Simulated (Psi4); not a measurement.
# IF (iodine monofluoride): M06-2X/def2-TZVPD (core potential, sweep point 7), part 2 of 2

Psi4 1.11. The steps go on from the part before.

## 3. The doublet cation, same level

fi.dat

```
memory 1600 mb

molecule system {
  1 2
  F      0.00000000     0.00000000     0.00000000
  I      0.00000000     0.00000000     3.60892147
  units bohr
  symmetry c1
}

set {
  basis                def2-TZVPD
  reference            uks
  puream               true
  scf_type             pk
  dft_radial_points    150
  dft_spherical_points 974
  maxiter              150
}

energy('m06-2x')
print_variables()
```

Run with:

```
$ psi4 -n 1 fi.dat fi.out
```

fi.out:

```text
Psi4 1.11 release

   => Loading Basis Set <=

    Name: DEF2-TZVPD
    Role: ORBITAL
    Keyword: BASIS

    !!!  WARNING: ECP capability is in beta. Please check occupations closely.  !!!

         ---------------------------------------------------------
                                   SCF
                              UKS Reference
                        1 Threads,   1525 MiB Core
         ---------------------------------------------------------

  ==> Geometry <==

    Molecular point group: c1
    Full point group: C_inf_v

    Geometry (in Bohr), charge = 1, multiplicity = 2:

       Center              X                  Y                   Z               Mass
    ------------   -----------------  -----------------  -----------------  -----------------
         F            0.000000000000     0.000000000000    -3.138994163631    18.998403162730
         I            0.000000000000     0.000000000000     0.469927306369   126.904471900000

  Running in c1 symmetry.

  Rotational constants: A = ************  B =      0.27971  C =      0.27971 [cm^-1]
  Rotational constants: A = ************  B =   8385.51797  C =   8385.51797 [MHz]
  Nuclear repulsion =   62.345496257085365

  Charge       = 1
  Multiplicity = 2
  Electrons    = 33
  Nalpha       = 17
  Nbeta        = 16

  ==> Algorithm <==

  SCF Algorithm Type is PK.
  DIIS enabled.
  MOM disabled.
  Fractional occupation disabled.
  Guess Type is SAD.
  Energy threshold   = 1.00e-06
  Density threshold  = 1.00e-06
  Integral threshold = 1.00e-12

  ==> Primary Basis <==

  Basis Set: DEF2-TZVPD
    Blend: DEF2-TZVPD
    Number of shells: 33
    Number of basis functions: 99
    Number of Cartesian functions: 115
    Spherical Harmonics?: true
    Max angular momentum: 3

  Core potential: DEF2-TZVPD
    Number of shells: 4
    Number of ECP primitives: 29
    Number of ECP core electrons: 28
    Max angular momentum: 3

  ==> DFT Potential <==

   => LibXC <=

    Version 7.1.2

   => Composite Functional: M06-2X <=

    Deriv               =              1
    GGA                 =           TRUE
    Meta                =           TRUE

    Exchange Hybrid     =           TRUE
    MP2 Hybrid          =          FALSE

   => Exchange Functionals <=

    1.0000   XC_HYB_MGGA_X_M06_2X

   => Exact (HF) Exchange <=

    0.5400               HF

   => Correlation Functionals <=

    1.0000   XC_MGGA_C_M06_2X

   => LibXC Density Thresholds  <==

    XC_MGGA_C_M06_2X:  1.00E-12
    XC_HYB_MGGA_X_M06_2X:  1.00E-15

   => Molecular Quadrature <=

    Radial Scheme          =       TREUTLER
    Pruning Scheme         =           NONE
    Nuclear Scheme         =       TREUTLER

    Blocking Scheme        =         OCTREE
    BS radius alpha        =              1
    Pruning alpha          =              1
    Radial Points          =            150
    Spherical Points       =            974
    Total Points           =         282970
    Total Blocks           =           2199
    Max Points             =            256
    Max Functions          =             98
    Weights Tolerance      =       1.00E-15

  ==> Integral Setup <==

  Using in-core PK algorithm.
   Calculation information:
      Number of atoms:                   2
      Number of AO shells:              33
      Number of primitives:             57
      Number of atomic orbitals:       115
      Number of basis functions:        99

      Integral cutoff                 1.00e-12
      Number of threads:                 1

  Performing in-core PK
  Using 24507450 doubles for integral storage.
  We computed 152357 shell quartets total.
  Whereas there are 157641 unique shell quartets.

  ==> DiskJK: Disk-Based J/K Matrices <==

    J tasked:                  Yes
    K tasked:                  Yes
    wK tasked:                  No
    Memory [MiB]:              732
    Schwarz Cutoff:          1E-12

  Cached 20.0% of DFT collocation blocks in 0.333 [GiB].

  Minimum eigenvalue in the overlap matrix is 1.9750817260E-03.
  Reciprocal condition number of the overlap matrix is 3.9978170752E-04.
    Using symmetric orthogonalization.

  ==> Pre-Iterations <==

  SCF Guess: Superposition of Atomic Densities via on-the-fly atomic UHF (no occupation information).

   -------------------------
    Irrep   Nso     Nmo
   -------------------------
     A         99      99
   -------------------------
    Total      99      99
   -------------------------

  ==> Iterations <==

                        Total Energy        Delta E     RMS |[F,P]|

   @UKS iter SAD:  -394.92289485295788   -3.94923e+02   0.00000e+00
   @UKS iter   1:  -396.94162389822924   -2.01873e+00   6.05354e-03 ADIIS/DIIS
   @UKS iter   2:  -397.01833930494433   -7.67154e-02   3.80617e-03 ADIIS/DIIS
   @UKS iter   3:  -397.04753842658369   -2.91991e-02   8.26343e-04 ADIIS/DIIS
   @UKS iter   4:  -397.04925765675785   -1.71923e-03   3.47341e-04 ADIIS/DIIS
   @UKS iter   5:  -397.04972297070657   -4.65314e-04   6.92925e-05 DIIS
   @UKS iter   6:  -397.04976713736363   -4.41667e-05   3.20744e-05 DIIS
   @UKS iter   7:  -397.04978799403125   -2.08567e-05   1.34843e-05 DIIS
   @UKS iter   8:  -397.04979379519096   -5.80116e-06   5.11690e-06 DIIS
   @UKS iter   9:  -397.04979466795862   -8.72768e-07   2.80053e-06 DIIS
   @UKS iter  10:  -397.04979501436293   -3.46404e-07   1.15104e-06 DIIS
   @UKS iter  11:  -397.04979507985922   -6.54963e-08   2.26925e-07 DIIS
  Energy and wave function converged.

  ==> Post-Iterations <==

   Electrons on quadrature grid:
      Nalpha   =   16.9999999989 ; deviation = -1.133e-09
      Nbeta    =   15.9999999991 ; deviation = -8.912e-10
      Ntotal   =   32.9999999980 ; deviation = -2.025e-09

   @Spin Contamination Metric:   7.093022367E-03
   @S^2 Expected:                7.500000000E-01
   @S^2 Observed:                7.570930224E-01
   @S   Expected:                5.000000000E-01
   @S   Observed:                5.000000000E-01

    Orbital Energies [Eh]
    ---------------------

    Alpha Occupied:

       1A    -25.538815     2A     -7.509467     3A     -5.503776
       4A     -5.502870     5A     -5.481288     6A     -2.479175
       7A     -2.476883     8A     -2.459221     9A     -2.457959
      10A     -2.452921    11A     -1.598887    12A     -1.141557
      13A     -0.822635    14A     -0.820996    15A     -0.809633
      16A     -0.683345    17A     -0.645387

    Alpha Virtual:

      18A     -0.372927    19A     -0.159495    20A     -0.117705
      21A     -0.111629    22A     -0.108276    23A     -0.107378
      24A     -0.105084    25A     -0.088876    26A     -0.080817
      27A     -0.066193    28A      0.009023    29A      0.010653
      30A      0.012772    31A      0.071100    32A      0.075158
      33A      0.078375    34A      0.107189    35A      0.110703
      36A      0.124042    37A      0.138951    38A      0.139730
      39A      0.185693    40A      0.294121    41A      0.294185
      42A      0.357414    43A      0.398216    44A      0.413634
      45A      0.497328    46A      0.540421    47A      0.546304
      48A      0.559178    49A      0.560163    50A      0.611874
      51A      0.613507    52A      0.713886    53A      0.801566
      54A      0.818049    55A      0.867510    56A      0.937978
      57A      0.948705    58A      0.976663    59A      1.156370
      60A      1.193882    61A      1.197019    62A      1.217138
      63A      1.242472    64A      1.351328    65A      2.037385
      66A      2.037428    67A      2.063266    68A      2.069579
      69A      2.342629    70A      2.764370    71A      2.764597
      72A      2.769770    73A      2.770237    74A      2.885695
      75A      2.905240    76A      3.099353    77A      3.125241
      78A      3.132393    79A      3.462617    80A      3.857555
      81A      4.058881    82A      6.626584    83A      6.626660
      84A      6.650934    85A      6.650963    86A      6.667862
      87A      6.673173    88A      6.755317    89A      8.177565
      90A      8.177649    91A      8.218519    92A      8.225385
      93A      8.453192    94A     34.116056    95A     34.127777
      96A     34.232976    97A     42.398280    98A     56.863805
      99A    117.167868

    Beta Occupied:

       1A    -25.536820     2A     -7.505717     3A     -5.501869
       4A     -5.492435     5A     -5.480244     6A     -2.471191
       7A     -2.468730     8A     -2.457180     9A     -2.449564
      10A     -2.448826    11A     -1.592469    12A     -1.074966
      13A     -0.816700    14A     -0.806651    15A     -0.787032
      16A     -0.628852

    Beta Virtual:

      17A     -0.440268    18A     -0.354341    19A     -0.173144
      20A     -0.114700    21A     -0.110617    22A     -0.110366
      23A     -0.107981    24A     -0.101233    25A     -0.091141
      26A     -0.081648    27A     -0.068644    28A      0.011623
      29A      0.012593    30A      0.013341    31A      0.048617
      32A      0.061623    33A      0.073592    34A      0.127398
      35A      0.133088    36A      0.138223    37A      0.144711
      38A      0.151694    39A      0.192737    40A      0.296906
      41A      0.297205    42A      0.363364    43A      0.409019
      44A      0.415214    45A      0.498269    46A      0.547924
      47A      0.548419    48A      0.580396    49A      0.599999
      50A      0.638264    51A      0.640487    52A      0.720029
      53A      0.808626    54A      0.818839    55A      0.868762
      56A      0.948138    57A      0.972027    58A      0.984009
      59A      1.155175    60A      1.211169    61A      1.220145
      62A      1.237900    63A      1.245504    64A      1.352612
      65A      2.039540    66A      2.039594    67A      2.066692
      68A      2.069241    69A      2.342686    70A      2.758367
      71A      2.759612    72A      2.765592    73A      2.767971
      74A      2.882952    75A      2.903280    76A      3.094748
      77A      3.133142    78A      3.133935    79A      3.459819
      80A      3.858861    81A      4.055791    82A      6.625079
      83A      6.625223    84A      6.652774    85A      6.652831
      86A      6.664809    87A      6.669366    88A      6.752085
      89A      8.183215    90A      8.183272    91A      8.217231
      92A      8.218670    93A      8.450209    94A     34.126237
      95A     34.128271    96A     34.233842    97A     42.400727
      98A     56.864680    99A    117.161971

    Final Occupation by Irrep:
              A
    DOCC [    16 ]
    SOCC [     1 ]
    NA   [    17 ]
    NB   [    16 ]

  @UKS Final Energy:  -397.04979507985922

   => Energetics <=

    Nuclear Repulsion Energy =             62.3454962570853652
    One-Electron Energy =                -770.2124593598457523
    Two-Electron Energy =                 326.3704816179595127
    DFT Exchange-Correlation Energy =     -15.5533135950583841
    Empirical Dispersion Energy =           0.0000000000000000
    VV10 Nonlocal Energy =                  0.0000000000000000
    Total Energy =                       -397.0497950798592228

  UHF NO Occupations:
  HONO-2 :   15  A 1.9991424
  HONO-1 :   16  A 1.9981147
  HONO-0 :   17  A 1.0000000
  LUNO+0 :   18  A 0.0018853
  LUNO+1 :   19  A 0.0008576
  LUNO+2 :   20  A 0.0003574
  LUNO+3 :   21  A 0.0003506

Computation Completed

Properties will be evaluated at   0.000000,   0.000000,   0.000000 [a0]

Properties computed using the SCF density matrix

 Multipole Moments:

 ------------------------------------------------------------------------------------
     Multipole            Electronic (a.u.)      Nuclear  (a.u.)        Total (a.u.)
 ------------------------------------------------------------------------------------

 L = 1.  Multiply by 2.5417464519 to convert [e a0] to [Debye]
 Dipole X            :         -0.0000015            0.0000000           -0.0000015
 Dipole Y            :          0.0000040            0.0000000            0.0000040
 Dipole Z            :         17.4562652          -16.5027648            0.9535004
 Magnitude           :                                                    0.9535004

 ------------------------------------------------------------------------------------

	total time  =         24 seconds =       0.40 minutes

  Variable Map:
  ----------------------------------------------------------------------------
  "CURRENT ENERGY"              =>    -397.049795079859
  "CURRENT REFERENCE ENERGY"    =>    -397.049795079859
  "DD SOLVATION ENERGY"         =>       0.000000000000
  "DFT FUNCTIONAL TOTAL ENERGY" =>    -397.049795079859
  "DFT TOTAL ENERGY"            =>    -397.049795079859
  "DFT VV10 ENERGY"             =>       0.000000000000
  "DFT XC ENERGY"               =>     -15.553313595058
  "GRID ELECTRONS ALPHA"        =>      16.999999998867
  "GRID ELECTRONS BETA"         =>      15.999999999109
  "GRID ELECTRONS TOTAL"        =>      32.999999997975
  "NUCLEAR REPULSION ENERGY"    =>      62.345496257085
  "ONE-ELECTRON ENERGY"         =>    -770.212459359846
  "PCM POLARIZATION ENERGY"     =>       0.000000000000
  "PE ENERGY"                   =>       0.000000000000
  "SCF ITERATION ENERGY"        =>    -397.049795079859
  "SCF ITERATIONS"              =>      11.000000000000
  "SCF TOTAL ENERGY"            =>    -397.049795079859
  "TWO-ELECTRON ENERGY"         =>     326.370481617960
  "XC GRID RADIAL POINTS"       =>     150.000000000000
  "XC GRID SPHERICAL POINTS"    =>     974.000000000000
  "XC GRID TOTAL POINTS"        =>  282970.000000000000

  Array Variable Map:
  ----------------------------------------------------------------------------
  "CURRENT DIPOLE"              =>      -0.000001529619 ... 0.953500388286 1 by 3
  "SCF DIPOLE"                  =>      -0.000001529619 ... 0.953500388286 1 by 3
  "SCF TOTAL ENERGIES"          =>    -394.922894852958 ... -397.049795079859 1 by 12

    Psi4 run time: 0:00:24.27
```

Wall time 25 s (1 thread of AMD EPYC 9R45 (Zen 5), shared host); peak memory 0.76 GiB.

## 4. What came out

This closing draws on all 2 parts.

Level: M06-2X/def2-TZVPD (core potential, sweep point 7).

```
                                          quantity          value
                          singlet IF: total energy  -397.44312 Eh
                         singlet IF: dipole moment         2.06 D
                           singlet IF: HOMO energy       -9.38 eV
                           singlet IF: LUMO energy       -2.45 eV
                         singlet IF: HOMO–LUMO gap        6.93 eV
                      doublet cation: total energy  -397.04980 Eh
doublet cation: HOMO energy (highest over α and β)      -17.11 eV
 doublet cation: LUMO energy (lowest over α and β)      -11.98 eV
                              doublet cation: ⟨S²⟩          0.757
vertical ionisation energy (to the doublet cation)      10.703 eV
```

In words: Removing an electron at fixed nuclei costs 10.70 eV (247 kcal/mol). The negative HOMO energy of the first species, 9.38 eV, lies 1.32 eV below that difference.
